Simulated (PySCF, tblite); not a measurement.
# C₂H₁₃GeNSi₂: geometry, infrared bands and NMR shifts

Aim: predict the infrared bands and NMR shifts of C₂H₁₃GeNSi₂ (`C[C@@H]([SiH3])[SiH2][GeH2][NH2]`).

The runs use tblite 0.8.0 and PySCF 2.14.0, with density-fitted response routines of our own; the level of theory stands in each step. All values are computed, except where a source is named. Atoms count from 0, in the outputs and in this text.

## 1. The molecule as given

19 atoms, charge 0, multiplicity 1; geometry from: force field or distance geometry start.

Bonds of the start (Å): C0–C1 1.51, C1–Si2 1.85, C1–Si3 1.86, Si3–Ge4 2.32, Ge4–N5 1.85, C0–H6 1.12, C0–H7 1.11, C0–H8 1.12, C1–H9 1.13, Si2–H10 1.47, Si2–H11 1.49, Si2–H12 1.47, Si3–H13 1.48, Si3–H14 1.49, Ge4–H15 1.56, Ge4–H16 1.56, N5–H17 1.05, N5–H18 1.03.

## 2. Optimising the geometry with GFN2-xTB

Job settings and geometry (Å):

```
{"job": {"kind": "relax", "xc": "GFN2-xTB", "basis": "xTB"}, "charge": 0, "multiplicity": 1}
C     -1.262400     1.356400     0.399500
C     -1.254900    -0.139100     0.581100
Si    -2.599900    -0.984600    -0.364500
Si     0.371000    -0.887900     0.069800
Ge     2.085500     0.670300     0.084000
N      3.584900    -0.185400     0.737400
H     -1.716100     1.607500    -0.596200
H     -0.264000     1.819600     0.528900
H     -1.905000     1.797300     1.200600
H     -1.400200    -0.391600     1.671400
H     -2.338700    -2.433100    -0.450300
H     -3.884600    -0.744700     0.347200
H     -2.782200    -0.411300    -1.707100
H      0.288300    -1.591400    -1.228400
H      0.739200    -1.932300     1.059400
H      1.772500     1.851300     1.051000
H      2.269000     1.161700    -1.387100
H      4.408500     0.451600     0.838200
H      3.879400    -1.004900     0.187800
```

Launch:

```
$ OMP_NUM_THREADS=1 python probes_run.py task.json out
```

This one command runs all jobs of the session in turn.

Standard output:

```text
step      E/eV     max force
  0    -522.13847    1.681
  1    -522.29915    0.726
  2    -522.36141    0.650
  3    -522.40784    0.531
  4    -522.45012    0.409
  5    -522.47431    0.312
  6    -522.49246    0.314
  7    -522.50852    0.297
  8    -522.52255    0.287
  9    -522.53165    0.208
 10    -522.53737    0.165
 11    -522.54281    0.212
 12    -522.54993    0.246
 13    -522.55737    0.201
 14    -522.56229    0.128
 15    -522.56501    0.096
 16    -522.56739    0.117
 17    -522.57037    0.186
 18    -522.57429    0.224
 19    -522.57887    0.178
 20    -522.58355    0.173
 21    -522.58818    0.149
 22    -522.59294    0.174
 23    -522.59759    0.177
 24    -522.60189    0.169
 25    -522.60609    0.162
 26    -522.61037    0.158
 27    -522.61450    0.199
 28    -522.61819    0.153
 29    -522.62125    0.150
 30    -522.62398    0.154
 31    -522.62661    0.170
 32    -522.62884    0.148
 33    -522.63066    0.124
 34    -522.63248    0.104
 35    -522.63423    0.137
 36    -522.63652    0.159
 37    -522.63888    0.100
 38    -522.64058    0.085
 39    -522.64161    0.095
 40    -522.64355    0.147
 41    -522.64537    0.146
 42    -522.64692    0.102
 43    -522.64795    0.075
 44    -522.64884    0.087
 45    -522.65007    0.109
 46    -522.65185    0.130
 47    -522.65345    0.101
 48    -522.65456    0.064
 49    -522.65526    0.058
 50    -522.65597    0.080
 51    -522.65681    0.086
 52    -522.65753    0.056
 53    -522.65791    0.034
 54    -522.65811    0.035
 55    -522.65832    0.038
 56    -522.65860    0.052
 57    -522.65890    0.051
 58    -522.65915    0.033
 59    -522.65931    0.028
 60    -522.65949    0.035
 61    -522.65975    0.051
 62    -522.66006    0.048
 63    -522.66034    0.042
 64    -522.66054    0.032
 65    -522.66074    0.052
 66    -522.66104    0.077
 67    -522.66147    0.084
 68    -522.66195    0.063
 69    -522.66231    0.039
 70    -522.66259    0.042
 71    -522.66291    0.051
 72    -522.66342    0.074
 73    -522.66413    0.094
 74    -522.66493    0.097
 75    -522.66571    0.068
 76    -522.66658    0.089
 77    -522.66772    0.107
 78    -522.66920    0.106
 79    -522.67073    0.092
 80    -522.67206    0.078
 81    -522.67327    0.104
 82    -522.67471    0.132
 83    -522.67653    0.119
 84    -522.67663    0.214
 85    -522.67827    0.097
 86    -522.68014    0.060
 87    -522.68113    0.052
 88    -522.68364    0.095
 89    -522.68438    0.078
 90    -522.68524    0.049
 91    -522.68568    0.056
 92    -522.68609    0.054
 93    -522.68663    0.054
 94    -522.68712    0.039
 95    -522.68751    0.051
 96    -522.68785    0.051
 97    -522.68818    0.044
 98    -522.68855    0.046
 99    -522.68892    0.043
100    -522.68924    0.032
101    -522.68949    0.036
102    -522.68971    0.034
103    -522.68997    0.041
104    -522.69028    0.045
105    -522.69061    0.051
106    -522.69086    0.066
107    -522.69105    0.043
108    -522.69123    0.028
109    -522.69147    0.025
110    -522.69159    0.019
111    -522.69172    0.020
112    -522.69181    0.021
113    -522.69194    0.024
114    -522.69211    0.034
115    -522.69234    0.039
116    -522.69257    0.038
117    -522.69283    0.039
118    -522.69310    0.030
119    -522.69338    0.036
120    -522.69359    0.031
121    -522.69372    0.024
122    -522.69382    0.026
123    -522.69395    0.031
124    -522.69411    0.038
125    -522.69429    0.035
126    -522.69444    0.026
127    -522.69455    0.022
128    -522.69465    0.025
129    -522.69476    0.023
130    -522.69487    0.023
131    -522.69496    0.020
132    -522.69504    0.025
133    -522.69511    0.022
134    -522.69516    0.015
135    -522.69519    0.011
136    -522.69522    0.013
137    -522.69526    0.016
138    -522.69531    0.017
139    -522.69538    0.019
140    -522.69544    0.018
141    -522.69548    0.017
142    -522.69552    0.013
143    -522.69555    0.012
144    -522.69558    0.013
145    -522.69561    0.010
146    -522.69563    0.012
147    -522.69567    0.017
148    -522.69571    0.019
149    -522.69576    0.021
150    -522.69581    0.018
151    -522.69585    0.014
152    -522.69588    0.009
```

Relaxation path: (not every step is listed)

```tsv
step	energy from step 0 (eV)	largest force (eV/Å)
0	0.0000	1.6806
1	-0.1607	0.7262
2	-0.2229	0.6497
3	-0.2694	0.5314
4	-0.3116	0.4087
5	-0.3358	0.3122
6	-0.3540	0.3143
7	-0.3700	0.2975
8	-0.3841	0.2868
21	-0.4497	0.1490
34	-0.4940	0.1038
47	-0.5150	0.1009
60	-0.5210	0.0352
73	-0.5257	0.0945
86	-0.5417	0.0599
99	-0.5505	0.0431
112	-0.5533	0.0209
125	-0.5558	0.0347
138	-0.5568	0.0166
147	-0.5572	0.0168
148	-0.5572	0.0187
149	-0.5573	0.0210
150	-0.5573	0.0184
151	-0.5574	0.0139
152	-0.5574	0.0090
```

Close pairs (by a distance rule), those that changed most:

```tsv
bond	before (Å)	after (Å)	change (Å)
C1–Si2	1.849	1.903	+0.054
C1–Si3	1.862	1.906	+0.044
Ge4–H15	1.558	1.516	-0.042
N5–H17	1.046	1.010	-0.036
C0–H6	1.123	1.089	-0.034
C1–H9	1.129	1.096	-0.033
C0–H8	1.118	1.090	-0.028
Ge4–H16	1.562	1.536	-0.026
```

The next job starts from the end point, and lists it.

## 3. Harmonic vibrations with GFN2-xTB

Job settings and geometry (Å):

```
{"job": {"kind": "ir", "xc": "GFN2-xTB", "basis": "xTB"}, "charge": 0, "multiplicity": 1}
C     -1.413185     1.368061     0.046810
C     -1.237785    -0.082133     0.494315
Si    -2.731404    -1.142202    -0.021981
Si     0.421782    -0.772467    -0.138578
Ge     2.175780     0.670440     0.421680
N      3.688828    -0.335050     0.581813
H     -1.475122     1.431239    -1.038305
H     -0.570428     1.982236     0.373463
H     -2.323215     1.801534     0.460405
H     -1.194144    -0.087341     1.589397
H     -2.587195    -2.490411     0.526004
H     -3.960101    -0.529766     0.493631
H     -2.801413    -1.196078    -1.482910
H      0.356937    -0.921002    -1.601968
H      0.650714    -2.109913     0.419668
H      2.126476     1.362511     1.769463
H      2.417444     1.856698    -0.523700
H      4.536686     0.146514     0.847022
H      3.909541    -0.943620    -0.193361
```

Standard output:

```text
mode    cm-1     km/mol
  1      26.5      0.50
  2      39.9      0.74
  3      75.4      0.28
  4     121.9      0.05
  5     131.4      0.07
  6     159.0      0.14
  7     196.4     27.99
  8     223.9      0.29
  9     268.2      4.74
 10     278.5      1.21
 11     339.4     45.99
 12     382.8      2.14
 13     442.3     11.55
 14     509.8    228.94
 15     511.0     31.80
 16     539.7     31.82
 17     578.8     55.27
 18     608.5    281.07
 19     639.3    260.82
 20     658.0    110.56
 21     666.5    170.64
 22     694.5    101.59
 23     765.7    111.41
 24     783.4    313.62
 25     788.8    634.87
 26     792.4    222.23
 27     799.7    149.79
 28     820.4     30.71
 29     878.2    172.10
 30     987.1     11.52
 31    1041.9      7.58
 32    1079.9     20.56
 33    1144.9     53.09
 34    1267.3      2.61
 35    1421.8      1.60
 36    1504.7      2.15
 37    1512.6      4.17
 38    1512.8     25.48
 39    1723.3    572.26
 40    1884.5    522.96
 41    2173.1    289.46
 42    2216.6    209.89
 43    2236.7    382.85
 44    2261.4    299.37
 45    2271.2    392.12
 46    2904.0     40.15
 47    2960.0     52.87
 48    3003.1     41.12
 49    3018.4     23.79
 50    3423.2      0.84
 51    3448.4      8.32
```

The strongest bands and the atoms that carry them (share of the mass-weighted mode):

```tsv
cm⁻¹	km/mol	atoms
783	313.6	H10 35 %, H11 16 %, H14 14 %, H13 14 %
789	634.9	H10 23 %, Si2 16 %, H12 14 %, H11 14 %
1723	572.3	H16 96 %
1884	523.0	H15 96 %
2173	289.5	H13 95 %
2237	382.9	H11 94 %
2261	299.4	H12 95 %
2271	392.1	H10 95 %
```

## 4. Nuclear shieldings: PBE0/pcSseg-1

Same as in step 3 but for these lines:

```diff
@@ -1,2 +1,2 @@
-{"job": {"kind": "ir", "xc": "GFN2-xTB", "basis": "xTB"}, "charge": 0, "multiplicity": 1}
+{"job": {"kind": "nmr", "xc": "PBE0", "basis": "pcSseg-1"}, "charge": 0, "multiplicity": 1}
 C     -1.413185     1.368061     0.046810
```

Level: GIAO PBE0/pcSseg-1 NMR shielding, non-relativistic, gas phase.

Standard output:

```text
coarse grid: 67856 points
cycle   1  E = -2793.7485846874  dE = -5.017e-01  |g| = 9.683e-01  |ddm| = 3.877e+00
cycle   2  E = -2793.6727829772  dE =  7.580e-02  |g| = 1.089e+00  |ddm| = 1.173e+00
cycle   3  E = -2793.8395971897  dE = -1.668e-01  |g| = 1.449e-01  |ddm| = 8.179e-01
cycle   4  E = -2793.8439312562  dE = -4.334e-03  |g| = 5.014e-02  |ddm| = 1.396e-01
cycle   5  E = -2793.8443165591  dE = -3.853e-04  |g| = 7.807e-03  |ddm| = 3.818e-02
cycle   6  E = -2793.8443290447  dE = -1.249e-05  |g| = 2.662e-03  |ddm| = 1.067e-02
cycle   7  E = -2793.8443307788  dE = -1.734e-06  |g| = 6.873e-04  |ddm| = 2.991e-03
final grid: 140136 points
cycle   8  E = -2793.8443432648  dE =  2.127e-08  |g| = 9.201e-04  |ddm| = 2.265e-03
cycle   9  E = -2793.8443430653  dE =  1.995e-07  |g| = 1.309e-03  |ddm| = 1.885e-03
cycle  10  E = -2793.8443434606  dE = -3.953e-07  |g| = 7.271e-05  |ddm| = 1.117e-03
cycle  11  E = -2793.8443434618  dE = -1.214e-09  |g| = 1.898e-05  |ddm| = 8.684e-05
cycle  12  E = -2793.8443434619  dE = -4.911e-11  |g| = 2.597e-06  |ddm| = 1.390e-05
converged SCF energy = -2793.8443434619

GIAO shielding tensors (ppm)
atom      isotropic    diamagn.    paramagn.     s11        s22        s33       span
  0 C      168.983     249.090     -80.107    154.818    165.611    186.520     31.702
  1 C      188.580     255.809     -67.229    181.173    186.390    198.177     17.005
  2 Si     410.521     879.596    -469.076    370.750    386.924    473.889    103.139
  3 Si     406.243     881.894    -475.650    355.339    392.306    471.086    115.747
  4 Ge    1479.589    2758.976   -1279.387   1353.284   1417.793   1667.689    314.405
  5 N      279.441     315.096     -35.656    237.871    267.784    332.667     94.796
  6 H       30.721      31.632      -0.911     27.706     27.973     36.483      8.777
  7 H       30.526      31.971      -1.445     24.037     31.258     36.284     12.247
  8 H       30.246      30.294      -0.048     24.891     27.829     38.016     13.125
  9 H       31.312      33.098      -1.786     27.499     28.621     37.815     10.316
 10 H       27.675      28.779      -1.105     23.810     25.907     33.308      9.498
 11 H       27.702      28.707      -1.004     24.035     25.444     33.628      9.592
 12 H       27.965      28.931      -0.965     24.490     26.598     32.808      8.317
 13 H       27.674      30.560      -2.887     23.515     27.250     32.256      8.741
 14 H       27.502      30.446      -2.943     22.799     27.031     32.677      9.878
 15 H       26.973      30.793      -3.820     20.240     23.340     37.339     17.098
 16 H       26.327      30.449      -4.122     18.737     22.751     37.492     18.755
 17 H       32.263      28.484       3.779     22.768     27.793     46.228     23.460
 18 H       32.571      31.222       1.349     23.297     29.716     44.701     21.404
```

Run time: 53 s. Hardware: 1 thread of Arm Neoverse V1, shared host; peak memory 1 GiB.

Shifts follow as δ = σ(reference) − σ, with reference shieldings (ppm) from runs at the same level and on the same kind of geometry: 1H TMS 31.72, 13C TMS 186.9, 29Si TMS 349.2, 15N NH3 267.7, 73Ge GeMe4 1331. The references are single molecules in the gas phase, so shifts against H2O, NH3, PH3, H3PO4 or CFCl3 are not on the usual liquid scales and can be off by tens of ppm. Atoms listed in one row are averaged.

```tsv
atoms	environment	σ (ppm)	δ (ppm)
C0	methyl carbon	169.0	17.9
C1	sp3 CH bonded to 2 Si	188.6	-1.7
H16	hydrogen on a germanium bonded to N, Si	26.33	5.39
H15	hydrogen on a germanium bonded to N, Si	26.97	4.74
H14	hydrogen on a silicon bonded to C, Ge	27.50	4.21
H13	hydrogen on a silicon bonded to C, Ge	27.67	4.04
H10, H11, H12	hydrogen on a silicon bonded to C	27.78	3.94
H6, H7, H8	hydrogen on a methyl carbon	30.50	1.22
H9	hydrogen on an sp3 CH bonded to 2 Si	31.31	0.41
H17, H18	hydrogen on a nitrogen bonded to Ge	32.42	-0.70
Si3	silicon bonded to C, Ge, 2 H	406.2	-57.1
Si2	silicon bonded to C, 3 H	410.5	-61.4
Ge4	germanium bonded to N, Si, 2 H	1480	-149
N5	nitrogen bonded to Ge, 2 H	279.4	-11.7
```

Charges from the same density, by scheme (e):

```tsv
atoms	Mulliken	IAO	Hirshfeld	ESP fit
C0	-0.26	-0.40	-0.12	-0.36
C1	-0.84	-0.63	-0.19	-0.17
Si2	0.51	0.60	0.31	0.35
Si3	0.53	0.46	0.25	0.15
Ge4	0.16	0.48	0.27	0.53
N5	-0.67	-0.80	-0.33	-1.05
```

Mayer bond orders: C0–C1 1.02, C1–Si2 0.89, C1–Si3 0.89, Si3–Ge4 0.90, Ge4–N5 0.94.

## 5. Outcome

```
                                                              quantity                                                value
                             strongest single infrared mode (GFN2-xTB)                                 789 cm⁻¹, 635 km/mol
                                          zero-point energy (GFN2-xTB)                                        83.9 kcal/mol
                                13C shifts against TMS (PBE0/pcSseg-1)                                       17.9, -1.7 ppm
1H shifts against TMS (PBE0/pcSseg-1, means over atoms taken as alike)  5.39, 4.74, 4.21, 4.04, 3.94, 1.22, 0.41, -0.70 ppm
                               29Si shifts against TMS (PBE0/pcSseg-1)                                     -57.1, -61.4 ppm
                             73Ge shifts against GeMe4 (PBE0/pcSseg-1)                                             -149 ppm
                                15N shifts against NH3 (PBE0/pcSseg-1)                                            -11.7 ppm
```

What this shows: The optimisation took 152 steps and gained 0.557 eV; among the close pairs (by a distance rule), C1–Si2 changed most, from 1.849 to 1.903 Å. All 51 modes are real, so the xTB geometry is a minimum. Unscaled tight-binding wavenumbers are off by several per cent, some by more. Its intensities can rank the bands wrongly. At PBE0/pcSseg-1: The largest span, 314 ppm, is at Ge4, where the paramagnetic term is -1279 ppm. Spin-orbit coupling is left out, which matters for shieldings and couplings at and beside the heavy atoms.
